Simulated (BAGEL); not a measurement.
# One shape, several levels: CH4BFO2 (SMILES COB(O)F)

We compute a comparison of 3 runs (HF/3-21G, HF/6-31G*, HF/def2-SVP) of CH4BFO2. 

The calculation is run with BAGEL 1.2.2.

**1. The system as given**

CH4BFO2: 9 atoms, total charge 0, spin state singlet. As SMILES, `COB(O)F`. The B3–F5 distance was set to 2.406 Å, away from the relaxed value. At this shape a bond of the SMILES string is far longer than usual.

Bond lengths: C1–O2 1.414 Å, O2–B3 1.344 Å, B3–O4 1.361 Å, C1–H6 1.092 Å, C1–H7 1.091 Å, C1–H8 1.092 Å, O4–H9 0.959 Å. Angles: C1–O2–B3 122.2°, O2–B3–O4 122.7°, O2–C1–H6 108.8°, O2–C1–H7 111.8°, O2–C1–H8 108.7°, B3–O4–H9 112.6°, H6–C1–H7 109.3°, H6–C1–H8 108.7°, H7–C1–H8 109.3°. A long bond or contact: B3–F5 2.406 Å.

**2. A single-point energy at HF/3-21G (density fitting with qzvpp-jkfit) (run 1)**

Contents of calc.json:

```json
{ "bagel" : [

{
  "title" : "molecule",
  "basis" : "3-21g",
  "df_basis" : "qzvpp-jkfit",
  "angstrom" : true,
  "geometry" : [
    { "atom" : "C", "xyz" : [      -0.714179,       0.273064,      -2.130522 ] },
    { "atom" : "O", "xyz" : [      -0.551879,       0.471364,      -0.740022 ] },
    { "atom" : "B", "xyz" : [       0.255521,      -0.303336,       0.004878 ] },
    { "atom" : "O", "xyz" : [       0.975521,      -1.332536,      -0.519922 ] },
    { "atom" : "F", "xyz" : [       0.401500,       0.187700,       2.355300 ] },
    { "atom" : "H", "xyz" : [      -1.766379,       0.066964,      -2.336022 ] },
    { "atom" : "H", "xyz" : [      -0.105579,      -0.555936,      -2.495822 ] },
    { "atom" : "H", "xyz" : [      -0.427979,       1.188764,      -2.651222 ] },
    { "atom" : "H", "xyz" : [       1.502821,      -1.788336,       0.139378 ] }
  ]
},

{ "title" : "hf" },

{ "title" : "print", "file" : "orbitals.molden", "orbitals" : true }

]}
```

On the command line:

```sh
$ BAGEL_NUM_THREADS=1 BAGEL calc.json > calc.out
```

Log:

```text
* using 1 threads per process

  ===============================================================
  ===============================================================

  *** Geometry ***

  { "atom" : "C", "xyz" : [     -1.349603,      0.516016,     -4.026103 ] },
  { "atom" : "O", "xyz" : [     -1.042900,      0.890749,     -1.398439 ] },
  { "atom" : "B", "xyz" : [      0.482865,     -0.573222,      0.009218 ] },
[... 5 lines of this table left out ...]
  { "atom" : "H", "xyz" : [      2.839920,     -3.379465,      0.263386 ] },

  Number of auxiliary basis functions:      453

  Since a DF basis is specified, we compute 2- and 3-index integrals:
    o Being stored without compression. Storage requirement is 0.010 GB

  Number of basis functions:       53
  Number of electrons      :       40

    * METHOD: MOLECULE                             0.17

  *** RHF ***

  === Nuclear Repulsion ===
   153.7220142786

      * DIIS with orbital gradients will be used.

  === RHF iteration (3-21g) ===
      0       -311.99171981          0.03284874           0.03
      1       -312.14377843          0.02523310           0.03
      2       -312.27719381          0.00304588           0.03
[... 12 lines of this table left out ...]
     15       -312.28140766          0.00000001           0.03
    * SCF iteration converged.

    * Permanent dipole moment:
           (   -0.233747,     0.942498,     2.308617) a.u.

    * METHOD: HF                                   0.58

    * METHOD: PRINT                                0.01

  ===============================================================
```

It took 0.93 s on 1 thread of Intel Xeon 6975P-C (Granite Rapids), shared host.

**3. A single-point energy at HF/6-31G(d) (density fitting with qzvpp-jkfit, spherical functions) (run 2)**

Contents of hf.json:

```json
{ "bagel": [

{
  "title": "molecule",
  "basis": "6-31gs.json",
  "df_basis": "qzvpp-jkfit",
  "angstrom": true,
  "geometry": [
    { "atom": "C", "xyz": [   -0.714179,    0.273064,   -2.130522 ] },
    { "atom": "O", "xyz": [   -0.551879,    0.471364,   -0.740022 ] },
    { "atom": "B", "xyz": [    0.255521,   -0.303336,    0.004878 ] },
    { "atom": "O", "xyz": [    0.975521,   -1.332536,   -0.519922 ] },
    { "atom": "F", "xyz": [    0.401500,    0.187700,    2.355300 ] },
    { "atom": "H", "xyz": [   -1.766379,    0.066964,   -2.336022 ] },
    { "atom": "H", "xyz": [   -0.105579,   -0.555936,   -2.495822 ] },
    { "atom": "H", "xyz": [   -0.427979,    1.188764,   -2.651222 ] },
    { "atom": "H", "xyz": [    1.502821,   -1.788336,    0.139378 ] }
  ]
},
{
  "title": "hf",
  "charge": 0
},
{
  "title": "print",
  "file": "orbitals.molden",
  "orbitals": true
}

]}
```

The basis set 6-31G* is read from a file made from the Basis Set Exchange's data (not shown).

On the command line:

```sh
$ BAGEL_NUM_THREADS=1 BAGEL hf.json > hf.out
```

Log:

```text
* using 1 threads per process

  ===============================================================
  ===============================================================

  *** Geometry ***

  { "atom" : "C", "xyz" : [     -1.349603,      0.516016,     -4.026103 ] },
  { "atom" : "O", "xyz" : [     -1.042900,      0.890749,     -1.398439 ] },
  { "atom" : "B", "xyz" : [      0.482865,     -0.573222,      0.009218 ] },
[... 5 lines of this table left out ...]
  { "atom" : "H", "xyz" : [      2.839920,     -3.379465,      0.263386 ] },

  Number of auxiliary basis functions:      453

  Since a DF basis is specified, we compute 2- and 3-index integrals:
    o Being stored without compression. Storage requirement is 0.022 GB

  Number of basis functions:       78
  Number of electrons      :       40

    * METHOD: MOLECULE                             0.19

  *** RHF ***

  === Nuclear Repulsion ===
   153.7220142786

      * DIIS with orbital gradients will be used.

  === RHF iteration (6-31gs.json) ===
      0       -313.62497923          0.02623596           0.05
      1       -313.79325925          0.02088255           0.05
      2       -313.98810152          0.00258477           0.04
[... 13 lines of this table left out ...]
     16       -313.99274738          0.00000001           0.05
    * SCF iteration converged.

    * Permanent dipole moment:
           (   -0.151046,     0.936633,     2.642370) a.u.

    * METHOD: HF                                   0.92

    * METHOD: PRINT                                0.01

  ===============================================================
```

It took 1.3 s on 1 thread of Intel Xeon 6975P-C (Granite Rapids), shared host; peak memory 0.1 GiB.

**4. The energy at HF/def2-SVP (density fitting with qzvpp-jkfit) (run 3)**

Changes to calc.json since step 2:

```diff
@@ -4,5 +4,5 @@
   "title" : "molecule",
-  "basis" : "3-21g",
+  "basis" : "svp",
   "df_basis" : "qzvpp-jkfit",
-  "angstrom" : true,
+  "angstrom" : "true",
   "geometry" : [
@@ -22,3 +22,3 @@
 
-{ "title" : "print", "file" : "orbitals.molden", "orbitals" : true }
+{ "title" : "print", "file" : "orbitals.molden", "orbitals" : "true" }
```

On the command line:

```sh
$ BAGEL_NUM_THREADS=1 BAGEL calc.json > calc.out
```

Log:

```text
* using 1 threads per process

  ===============================================================
  ===============================================================

  *** Geometry ***

  { "atom" : "C", "xyz" : [     -1.349603,      0.516016,     -4.026103 ] },
  { "atom" : "O", "xyz" : [     -1.042900,      0.890749,     -1.398439 ] },
  { "atom" : "B", "xyz" : [      0.482865,     -0.573222,      0.009218 ] },
[... 5 lines of this table left out ...]
  { "atom" : "H", "xyz" : [      2.839920,     -3.379465,      0.263386 ] },

  Number of auxiliary basis functions:      453

  Since a DF basis is specified, we compute 2- and 3-index integrals:
    o Being stored without compression. Storage requirement is 0.029 GB

  Number of basis functions:       90
  Number of electrons      :       40

    * METHOD: MOLECULE                             0.21

  *** RHF ***

  === Nuclear Repulsion ===
   153.7220142786

      * DIIS with orbital gradients will be used.

  === RHF iteration (svp) ===
      0       -313.40061271          0.02186696           0.05
      1       -313.56424332          0.01767760           0.06
      2       -313.75729299          0.00227812           0.05
[... 13 lines of this table left out ...]
     16       -313.76187464          0.00000001           0.05
    * SCF iteration converged.

    * Permanent dipole moment:
           (   -0.142898,     0.957600,     2.750213) a.u.

    * METHOD: HF                                   1.11

    * METHOD: PRINT                                0.01

  ===============================================================
```

Wall time 1.5 s (1 thread of Intel Xeon 6975P-C (Granite Rapids), shared host); peak memory 0.12 GiB.

**5. Overview of the runs**

```
run                                                              level  energy (Eh)  dipole moment (D)  HOMO energy (eV)  LUMO energy (eV)  wall time
  1                        HF/3-21G (density fitting with qzvpp-jkfit)  -312.281408               6.37            -10.69              1.78     0.93 s
  2  HF/6-31G* (density fitting with qzvpp-jkfit, spherical functions)  -313.992747               7.14            -11.45              1.53      1.3 s
  3                     HF/def2-SVP (density fitting with qzvpp-jkfit)  -313.761875               7.41            -11.67              1.26      1.5 s
```

**6. Outcome**

| quantity | value |
| --- | --- |
| run 3: total energy | -313.76187 Eh |
| run 3: dipole moment | 7.41 D |
| run 3: HOMO energy | -11.67 eV |
| run 3: LUMO energy | 1.26 eV |
| run 3: HOMO–LUMO gap | 12.94 eV |

The dipole moment (its size) runs from 6.37 D (HF/3-21G) to 7.41 D (HF/def2-SVP). The HOMO–LUMO gap runs from 12.48 eV (HF/3-21G) to 12.97 eV (HF/6-31G*). All runs together took 3.7 s, the longest 1.5 s.
